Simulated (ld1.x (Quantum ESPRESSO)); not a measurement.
# Pseudopotential generation for gadolinium: PAW, PBEsol

Aim: build the potential from the settings below, then test how well it stands in for the atom: other configurations, scattering, ghost states and the plane-wave cutoff that it needs.

Method: ld1.x (Quantum ESPRESSO) 7.5, PBEsol, scalar-relativistic.

## (1) Settings

The settings as typed:

- element: gadolinium (Gd, Z = 64)
- type: PAW
- frozen core: [Kr]
- valence charge: 28
- reference configuration: 4d10 4f7 5s2 5p6 5d1 6s1.75 6p0.25
- partial waves: 5s (bound): rcut 1.70, rcutus 2.15 bohr; 6s (bound): rcut 1.70, rcutus 2.15 bohr; 5p (bound): rcut 2.20, rcutus 2.95 bohr; 6p (bound): rcut 2.20, rcutus 2.95 bohr; 4d (bound): rcut 0.85, rcutus 0.95 bohr; 5d (bound): rcut 0.85, rcutus 0.95 bohr; 4f (bound): rcut 0.85, rcutus 0.95 bohr; 4f channel at -0.05 Ry: rcut 0.85, rcutus 0.95 bohr
- local potential: all-electron potential smoothed inside 0.95 bohr (lloc = -1)
- core correction: Bessel-smoothed model core, default radius (core density twice the valence density)
- augmentation charge: GAUSS, radius 0.60 bohr

An earlier all-electron run gives the scale for the radii.

All-electron outer shells of the reference configuration (PBEsol, scalar-relativistic, ld1.x):

| shell | level (eV) | outermost node (bohr) | outermost maximum (bohr) |
| --- | --- | --- | --- |
| 4s | -369.33 | 0.29 | 0.52 |
| 4p | -276.42 | 0.29 | 0.54 |
| 4d | -147.93 | 0.27 | 0.56 |
| 5s | -50.10 | 0.65 | 1.20 |
| 5p | -27.61 | 0.70 | 1.35 |
| 4f | -9.07 | – | 0.56 |
| 6s | -4.34 | 1.60 | 3.37 |
| 5d | -2.82 | 0.79 | 1.95 |
| 6p | -1.48 | 1.92 | 4.55 |

## (2) The generation run

Gd.in

```
 &input
   title='Gd', zed=64., rel=1, dft='PBESOL', iswitch=3,
   config='[Xe] 4f7 5d1 6s1.75 6p0.25',
   nld=4, rlderiv=3.20, eminld=-13.0, emaxld=5.0, deld=0.04
 /
 &inputp
   pseudotype=3, lpaw=.true., tm=.true., lloc=-1, rcloc=0.95,
   nlcc=.true., new_core_ps=.true.,
   which_augfun='GAUSS', rmatch_augfun=0.60,
   file_pseudopw='Gd.UPF', file_wfcaegen='ae.wfc', file_wfcncgen='nc.wfc', file_beta='beta', file_chi='chi', file_wfcusgen='us.wfc'
 /
8
5S  1  0   2.00   0.00  1.70  2.15  0.0
6S  2  0   1.75   0.00  1.70  2.15  0.0
5P  2  1   6.00   0.00  2.20  2.95  0.0
6P  3  1   0.25   0.00  2.20  2.95  0.0
4D  3  2  10.00   0.00  0.85  0.95  0.0
5D  4  2   1.00   0.00  0.85  0.95  0.0
4F  4  3   7.00   0.00  0.85  0.95  0.0
4F  4  3   0.00  -0.05  0.85  0.95  0.0
 &test
   configts(1)='4d10 4f7 5s2 5p6 5d1 6s1.75 6p0.25'
 /
```

Run with:

```
$ ld1.x < Gd.in > Gd.out
```

Output in Gd.out (without the banner and most projector matrices):

```text
     Program LD1 v.7.5
     --------------------------- All-electron run ----------------------------

     Gd
     scalar relativistic calculation

     atomic number is 64.00
     dft =PBESOL   lsd =0 sic =0 latt =0  beta=0.20 tr2=1.0E-14
     Exchange-correlation= PBESOL
                           (   1   4  10   8   0   0   0)
     mesh =1263 r(mesh) = 101.10069 a.u. xmin = -7.00 dx = 0.01250
     1 Ry =  13.60569312 eV, c = 137.03599908

     n l     nl                  e(Ry)          e(Ha)          e(eV)
     1 0     1S 1( 2.00)     -3681.1331     -1840.5665    -50084.3670
     2 0     2S 1( 2.00)      -607.8485      -303.9242     -8270.2001
     2 1     2P 1( 6.00)      -540.9695      -270.4847     -7360.2644
     3 0     3S 1( 2.00)      -134.7584       -67.3792     -1833.4810
     3 1     3P 1( 6.00)      -114.0437       -57.0219     -1551.6437
     4 0     4S 1( 2.00)       -27.1453       -13.5726      -369.3301
     4 1     4P 1( 6.00)       -20.3163       -10.1582      -276.4180
     3 2     3D 1(10.00)       -86.6917       -43.3459     -1179.5013
     5 0     5S 1( 2.00)        -3.6826        -1.8413       -50.1045
     5 1     5P 1( 6.00)        -2.0294        -1.0147       -27.6108
     4 2     4D 1(10.00)       -10.8727        -5.4364      -147.9312
     4 3     4F 1( 7.00)        -0.6665        -0.3332        -9.0681
     5 2     5D 1( 1.00)        -0.2073        -0.1037        -2.8205
     6 0     6S 1( 1.75)        -0.3193        -0.1597        -4.3448
     6 1     6P 1( 0.25)        -0.1086        -0.0543        -1.4782

     final scf error:  4.3E-15 reached in  34 iterations

     Etot =  -22534.502933 Ry,  -11267.251466 Ha, -306597.531584 eV

     Ekin =   24197.799035 Ry,   12098.899517 Ha,  329227.827919 eV
     Encl =  -54977.828668 Ry,  -27488.914334 Ha, -748011.465426 eV
     Eh   =    8734.812742 Ry,    4367.406371 Ha,  118843.181658 eV
     Exc  =    -489.286042 Ry,    -244.643021 Ha,   -6657.075734 eV

     normalization and overlap integrals

     s(1S/1S) =  1.000000  <r> =   0.0219  <r2> =    0.0007  r(max) =   0.0140
     s(2S/2S) =  1.000000  <r> =   0.0933  <r2> =    0.0103  r(max) =   0.0794
     s(2P/2P) =  1.000000  <r> =   0.0824  <r2> =    0.0083  r(max) =   0.0642
     s(3S/3S) =  1.000000  <r> =   0.2445  <r2> =    0.0683  r(max) =   0.2239
     s(3P/3P) =  1.000000  <r> =   0.2431  <r2> =    0.0685  r(max) =   0.2212
     s(4S/4S) =  1.000000  <r> =   0.5529  <r2> =    0.3451  r(max) =   0.5174
     s(4P/4P) =  1.000000  <r> =   0.5853  <r2> =    0.3896  r(max) =   0.5372
     s(3D/3D) =  1.000000  <r> =   0.2212  <r2> =    0.0575  r(max) =   0.1811
     s(5S/5S) =  1.000000  <r> =   1.3319  <r2> =    1.9958  r(max) =   1.1956
     s(5P/5P) =  1.000000  <r> =   1.5603  <r2> =    2.7675  r(max) =   1.3547
     s(4D/4D) =  1.000000  <r> =   0.6361  <r2> =    0.4694  r(max) =   0.5577
     s(4F/4F) =  1.000000  <r> =   0.8657  <r2> =    0.9884  r(max) =   0.5647
     s(5D/5D) =  1.000000  <r> =   2.8068  <r2> =    9.7320  r(max) =   1.9467
     s(6S/6S) =  1.000000  <r> =   3.9539  <r2> =   17.7513  r(max) =   3.3741
     s(6P/6P) =  1.000000  <r> =   5.5315  <r2> =   35.3373  r(max) =   4.5545

     ------------------------ End of All-electron run ------------------------

     --------------------- Generating PAW atomic setup --------------------

      Generating local potential from pseudized AE potential:
      Matching radius rcloc =   0.9500

      Local pseudo, rcloc= 0.943 Estimated cut-off energy=    27.81 Ry

      Computing core charge for nlcc:

       r > 0.37 : true rho core
      Core charge pseudized with two Bessel functions
      Integrated core pseudo-charge :  24.16
      Wfc-us  5S rcutus= 2.151  Estimated cut-off energy=    11.95 Ry
      Wfc-us  6S rcutus= 2.151  Estimated cut-off energy=    24.07 Ry
      Wfc-us  5P rcutus= 2.978  Estimated cut-off energy=     9.95 Ry
      Wfc-us  6P rcutus= 2.978  Estimated cut-off energy=    18.67 Ry
      Wfc-us  4D rcutus= 0.943  Estimated cut-off energy=   135.59 Ry
      Wfc-us  5D rcutus= 0.943  Estimated cut-off energy=   232.57 Ry
      Wfc-us  4F rcutus= 0.943  Estimated cut-off energy=   176.02 Ry
      Wfc-us  4F rcutus= 0.943  Estimated cut-off energy=   179.07 Ry

     Required augmentation: GAUSS   radius:    0.600000
     Message from routine us2paw:
     GAUSS augmentation functions are ususally harder than BESSEL; use BESSEL instead unless you have discontinuity in local potential

     Estimated PAW energy =-1188.758184 Ryd

     The PAW screened D coefficients
    20.80836    10.89800     0.00000     0.00000     0.00000     0.00000
     0.00000     0.00000
    10.89800     5.60833     0.00000     0.00000     0.00000     0.00000
     0.00000     0.00000
     0.00000     0.00000    -0.17846     2.03521     0.00000     0.00000
     0.00000     0.00000
     0.00000     0.00000     2.03521     2.67232     0.00000     0.00000
     0.00000     0.00000
     0.00000     0.00000     0.00000     0.00000    -5.80412    -0.40740
     0.00000     0.00000
     0.00000     0.00000     0.00000     0.00000    -0.40740    -0.54979
     0.00000     0.00000
     0.00000     0.00000     0.00000     0.00000     0.00000     0.00000
    -3.58403    -2.18152
     0.00000     0.00000     0.00000     0.00000     0.00000     0.00000
    -2.18152    -1.32515

     The PAW descreened D coefficients (US)
   -28.23865   -17.32798     0.00000     0.00000     0.00000     0.00000
     0.00000     0.00000
   -17.32798    -9.11153     0.00000     0.00000     0.00000     0.00000
     0.00000     0.00000
     0.00000     0.00000    45.61839   -19.59722     0.00000     0.00000
     0.00000     0.00000
     0.00000     0.00000   -19.59722   -29.56521     0.00000     0.00000
     0.00000     0.00000
     0.00000     0.00000     0.00000     0.00000    13.40654    -2.04310
     0.00000     0.00000
     0.00000     0.00000     0.00000     0.00000    -2.04310    -2.68320
     0.00000     0.00000
     0.00000     0.00000     0.00000     0.00000     0.00000     0.00000
    17.33334    11.00510
     0.00000     0.00000     0.00000     0.00000     0.00000     0.00000
    11.00510     7.00136

     ------------------- End of pseudopotential generation -------------------

     [... the all-electron block is printed once more ...]


     Computing logarithmic derivative in   3.18957
     Computing logarithmic derivative in   3.18957
     Computing the partial wave expansion
     R is outside the sphere for l=    0 j= 0.00
     R is outside the sphere for l=    0 j= 0.00
     R is outside the sphere for l=    1 j= 0.00
     R is outside the sphere for l=    1 j= 0.00
     R is outside the sphere for l=    2 j= 0.00
     R is outside the sphere for l=    2 j= 0.00
     R is outside the sphere for l=    3 j= 0.00
     R is outside the sphere for l=    3 j= 0.00

     ---------------------- Testing the pseudopotential ----------------------

     Gd
     scalar relativistic calculation

     atomic number is 64.00   valence charge is 28.00
     dft = SLA  PW   PSX  PSC   lsd =0 sic =0 latt =0  beta=0.20 tr2=1.0E-14
     mesh =1263 r(mesh) = 101.10069 xmin = -7.00 dx = 0.01250

     n l     nl             e AE (Ry)        e PS (Ry)    De AE-PS (Ry)
     3 2     4D   1(10.00)      -10.87274      -10.87268       -0.00006
     4 3     4F   1( 7.00)       -0.66649       -0.66638       -0.00011
     1 0     5S   1( 2.00)       -3.68261       -3.68264        0.00003
     2 1     5P   1( 6.00)       -2.02935       -2.02933       -0.00003
     4 2     5D   1( 1.00)       -0.20730       -0.20721       -0.00009
     2 0     6S   1( 1.75)       -0.31934       -0.31935        0.00001
     3 1     6P   1( 0.25)       -0.10865       -0.10867        0.00002

     eps = 4.2E-15  iter = 20

     Etot =  -22534.502933 Ry,  -11267.251466 Ha, -306597.531584 eV
     Etotps = -1188.758088 Ry,    -594.379044 Ha,  -16173.877746 eV

     Ekin =    1119.228426 Ry,     559.614213 Ha,   15227.878495 eV
     Encl =   -2475.405967 Ry,   -1237.702983 Ha,  -33679.613941 eV
     Ehrt =     656.705898 Ry,     328.352949 Ha,    8934.938915 eV
     Ecxc =    -489.286445 Ry,    -244.643222 Ha,   -6657.081215 eV
     (Ecc =    -140.014902 Ry,     -70.007451 Ha,   -1904.999791 eV)

     ---------------------- End of pseudopotential test ----------------------
```

It took 7.4 s on 1 thread of AMD EPYC 7R43, shared host. (Generation and the later configuration tests together.)

Partial waves on a coarse radial grid (AE all-electron, PS pseudo):

```
r (bohr)    6s AE    6s PS
   0.148  -0.0904  -0.1796
   0.295   0.0357  -0.3371
   0.443   0.1638  -0.4570
   0.590   0.0553  -0.5265
   0.738  -0.1123  -0.5427
   0.885  -0.2270  -0.5091
   1.033  -0.2661  -0.4348
   1.180  -0.2417  -0.3338
   1.328  -0.1746  -0.2182
   1.475  -0.0847  -0.1010
   1.623   0.0147   0.0113
   1.770   0.1125   0.1132
   1.918   0.2043   0.2050
   2.065   0.2855   0.2856
   2.213   0.3559   0.3559
   2.360   0.4144   0.4144
   2.508   0.4622   0.4622
   2.655   0.4996   0.4996
   2.802   0.5280   0.5280
   2.950   0.5484   0.5484
   3.098   0.5618   0.5618
   3.245   0.5689   0.5689
   3.393   0.5706   0.5706
   3.540   0.5677   0.5677
   3.688   0.5609   0.5609
   3.835   0.5509   0.5509
```

## (3) Testing the new file in other configurations

Gd.test.in

```
 &input
   title='Gd', zed=64., rel=1, dft='PBESOL', iswitch=2,
   config='[Xe] 4f7 5d1 6s1.75 6p0.25'
 /
 &test
   file_pseudo='Gd.UPF', nconf=8,
   configts(1)='4d10 4f7 5s2 5p6 5d1 6s1.75 6p0.25',
   configts(2)='4d10 4f7 5s2 5p6 5d1 6s2 6p0',
   configts(3)='4d10 4f7 5s2 5p6 5d1 6s1 6p0',
   configts(4)='4d10 4f7 5s2 5p6 5d1 6s0 6p0',
   configts(5)='4d10 4f6 5s2 5p6 5d2 6s2 6p0',
   configts(6)='4d10 4f7 5s2 5p6 5d1 6s0 6p1',
   configts(7)='4d10 4f6 5s2 5p6 5d2 6s1 6p0',
   configts(8)='4d10 4f7 5s2 5p6 5d1 6s0 6p2'
 /
```

Run with:

```
$ ld1.x < Gd.test.in > Gd.test.out
```

Gd.test.out, the pseudopotential blocks:

```text
     ---------------------- Testing the pseudopotential ----------------------

     Gd
     scalar relativistic calculation

     atomic number is 64.00   valence charge is 28.00
     dft =SLA  PW   PSX  PSC   lsd =0 sic =0 latt =0  beta=0.20 tr2=1.0E-14
     mesh =1263 r(mesh) = 101.10069 xmin = -7.00 dx = 0.01250

     n l     nl             e AE (Ry)        e PS (Ry)    De AE-PS (Ry)
     3 2     4D   1(10.00)      -10.87274      -10.87268       -0.00006
     4 3     4F   1( 7.00)       -0.66649       -0.66638       -0.00011
     1 0     5S   1( 2.00)       -3.68261       -3.68264        0.00003
     2 1     5P   1( 6.00)       -2.02935       -2.02933       -0.00003
     4 2     5D   1( 1.00)       -0.20730       -0.20721       -0.00009
     2 0     6S   1( 1.75)       -0.31934       -0.31935        0.00001
     3 1     6P   1( 0.25)       -0.10865       -0.10867        0.00002

     eps = 3.6E-15  iter = 20

     Etot =  -22534.502933 Ry,  -11267.251466 Ha, -306597.531584 eV
     Etotps = -1188.758088 Ry,    -594.379044 Ha,  -16173.877743 eV

     Ekin =    1119.228426 Ry,     559.614213 Ha,   15227.878498 eV
     Encl =   -2475.405967 Ry,   -1237.702983 Ha,  -33679.613940 eV
     Ehrt =     656.705898 Ry,     328.352949 Ha,    8934.938914 eV
     Ecxc =    -489.286445 Ry,    -244.643222 Ha,   -6657.081215 eV
     (Ecc =    -140.014902 Ry,     -70.007451 Ha,   -1904.999791 eV)

     ---------------------- End of pseudopotential test ----------------------

     ---------------------- Testing the pseudopotential ----------------------

     Gd
     [...]
     n l     nl             e AE (Ry)        e PS (Ry)    De AE-PS (Ry)
     3 2     4D   1(10.00)      -10.84805      -10.84141       -0.00663  !
     4 3     4F   1( 7.00)       -0.64181       -0.63632       -0.00550  !
     1 0     5S   1( 2.00)       -3.65769       -3.65480       -0.00289
     2 1     5P   1( 6.00)       -2.00468       -1.99466       -0.01001  !
     4 2     5D   1( 1.00)       -0.18776       -0.18711       -0.00064
     2 0     6S   1( 2.00)       -0.30490       -0.30493        0.00003
     3 1     6P   1( 0.00)       -0.09660       -0.10026        0.00365

     eps = 6.0E-15  iter = 30

     Etot =  -22534.555288 Ry,  -11267.277644 Ha, -306598.243911 eV
     Etotps = -1188.810098 Ry,    -594.405049 Ha,  -16174.585379 eV
     dEtot_ae =      -0.052355 Ry
     dEtot_ps =      -0.052010 Ry,   Delta E=      -0.000345 Ry

     [...]
     ---------------------- End of pseudopotential test ----------------------

     ---------------------- Testing the pseudopotential ----------------------

     Gd
     [...]
     n l     nl             e AE (Ry)        e PS (Ry)    De AE-PS (Ry)
     3 2     4D   1(10.00)      -11.31525      -11.29937       -0.01588  !
     4 3     4F   1( 7.00)       -1.10870       -1.09599       -0.01272  !
     1 0     5S   1( 2.00)       -4.12513       -4.12411       -0.00102
     2 1     5P   1( 6.00)       -2.47143       -2.46027       -0.01116  !
     4 2     5D   1( 1.00)       -0.61987       -0.61850       -0.00137
     2 0     6S   1( 1.00)       -0.68328       -0.68428        0.00100
     3 1     6P   1( 0.00)       -0.41955       -0.42535        0.00580  !

     eps = 6.9E-15  iter = 29

     Etot =  -22534.064788 Ry,  -11267.032394 Ha, -306591.570325 eV
     Etotps = -1188.319115 Ry,    -594.159557 Ha,  -16167.905207 eV
     dEtot_ae =       0.438144 Ry
     dEtot_ps =       0.438973 Ry,   Delta E=      -0.000829 Ry

     [...]
     ---------------------- End of pseudopotential test ----------------------

     ---------------------- Testing the pseudopotential ----------------------

     Gd
     [...]
     n l     nl             e AE (Ry)        e PS (Ry)    De AE-PS (Ry)
     3 2     4D   1(10.00)      -11.86073      -11.83252       -0.02821  !
     4 3     4F   1( 7.00)       -1.65336       -1.63175       -0.02162  !
     1 0     5S   1( 2.00)       -4.67046       -4.67464        0.00418
     2 1     5P   1( 6.00)       -3.01324       -3.00443       -0.00882  !
     4 2     5D   1( 1.00)       -1.11266       -1.11202       -0.00064
     2 0     6S   1( 0.00)       -1.09309       -1.09736        0.00427
     3 1     6P   1( 0.00)       -0.77495       -0.77108       -0.00387

     eps = 4.7E-15  iter = 27

     Etot =  -22533.179447 Ry,  -11266.589724 Ha, -306579.524642 eV
     Etotps = -1187.431222 Ry,    -593.715611 Ha,  -16155.824816 eV
     dEtot_ae =       1.323486 Ry
     dEtot_ps =       1.326866 Ry,   Delta E=      -0.003380 Ry

     [...]
     ---------------------- End of pseudopotential test ----------------------
```

4 tests gave no usable energy difference (4d10 4f6 5s2 5p6 5d2 6s2 6p0; 4d10 4f7 5s2 5p6 5d1 6s0 6p1; 4d10 4f6 5s2 5p6 5d2 6s1 6p0; 4d10 4f7 5s2 5p6 5d1 6s0 6p2); the test run stopped with "negative rho".

The tests as a table, with energies relative to 4d10 4f7 5s2 5p6 5d1 6s1.75 6p0.25.

```tsv
valence configuration	charge	ΔE all-electron (eV)	error AE − PS (meV)
4d10 4f7 5s2 5p6 5d1 6s2 6p0	0	-0.712	-4.7
4d10 4f7 5s2 5p6 5d1 6s1 6p0	+1	5.961	-11
4d10 4f7 5s2 5p6 5d1 6s0 6p0	+2	18.007	-46
```

## (4) Does it scatter like the atom?

Taken from the files of the generation run. The phase is arctan(r·u′/u) with u = r·R, unwrapped, with energies in Ry. A pole is an energy at which the radial function vanishes at the test radius. The pseudo phase is shifted by a multiple of π to meet the all-electron one at the reference energy. Levels narrower than the energy grid can be missing from the poles. Left out: s, p, where the overlap operator is not positive , so their phases aren't trusted. The last column is the largest difference on the grid between −1 and +1 Ry.

| channel | radius (bohr) | reference (Ry) | poles AE | poles PS | window around the reference with phases within 0.05 rad (Ry) | largest difference near zero (rad) |
| --- | --- | --- | --- | --- | --- | --- |
| d | 3.19 | -0.21 | 0.31, 4.80 | 0.31, 4.78 | the whole range | 0.000 |
| f | 3.19 | -0.67 | -0.66, 2.80 | -0.66, 2.79 | the whole range | 0.000 |

Phases (rad) along the scan:

```
E (Ry)    d AE    d PS    f AE    f PS
-13.00   1.483   1.483   1.486   1.486
-12.04   1.480   1.480   1.482   1.482
-11.08   1.476   1.476   1.479   1.479
-10.12   1.472   1.472   1.475   1.475
 -9.16   1.466   1.466   1.470   1.470
 -8.20   1.460   1.460   1.465   1.465
 -7.24   1.453   1.453   1.458   1.458
 -6.28   1.444   1.444   1.451   1.451
 -5.32   1.433   1.433   1.441   1.441
 -4.36   1.417   1.417   1.429   1.429
 -3.40   1.395   1.395   1.413   1.413
 -2.44   1.360   1.360   1.389   1.389
 -1.48   1.282   1.282   1.350   1.350
 -0.52   0.763   0.763  -1.814  -1.814
  0.44  -1.623  -1.623  -2.051  -2.051
  1.40  -1.922  -1.922  -3.798  -3.799
  2.36  -3.638  -3.644  -4.622  -4.622
  3.32  -4.526  -4.528  -4.796  -4.796
  4.28  -4.669  -4.670  -5.040  -5.042
```

## (5) Plane-wave convergence, by spherical Bessel functions

A separate test, outside the generator: the pseudo-atom's Hamiltonian at the reference potential is diagonalised in spherical Bessel functions j_l(qr) that vanish at 20 bohr, with q² up to the cutoff.

No cutoffs are read. The overlap operator is not positive in s, p (lowest eigenvalue -1.314), so the test is not defined there. The ghost test is not conclusive.

## (6) Outcome

| quantity | value |
| --- | --- |
| cutoffs | not determined |
| bound ghosts | not determined |
| largest test error (AE − PS) | -46 meV, for 4d10 4f7 5s2 5p6 5d1 6s0 6p0 (4 tests unsolved) |
| largest phase difference near zero energy, channels read | 0.000 rad |
| lowest eigenvalue of the overlap (Bessel basis) | -1.314 (p) |

**Reading.** The overlap operator is not positive definite in s, p, so a plane-wave run would break down once the basis is large enough. The worst unpolarised test, 4d10 4f7 5s2 5p6 5d1 6s0 6p0, is off by 46 meV on 18.0 eV; by total energies transferability rates as fair where solved. The test run broke off, so later configurations gave nothing; the verdict rests on few tests. No cutoffs are read. Ghosts could not be judged. Near zero energy the phases of the channels with partial waves that could be evaluated agree within 0.001 rad. All of this concerns the isolated atom, not yet a solid.
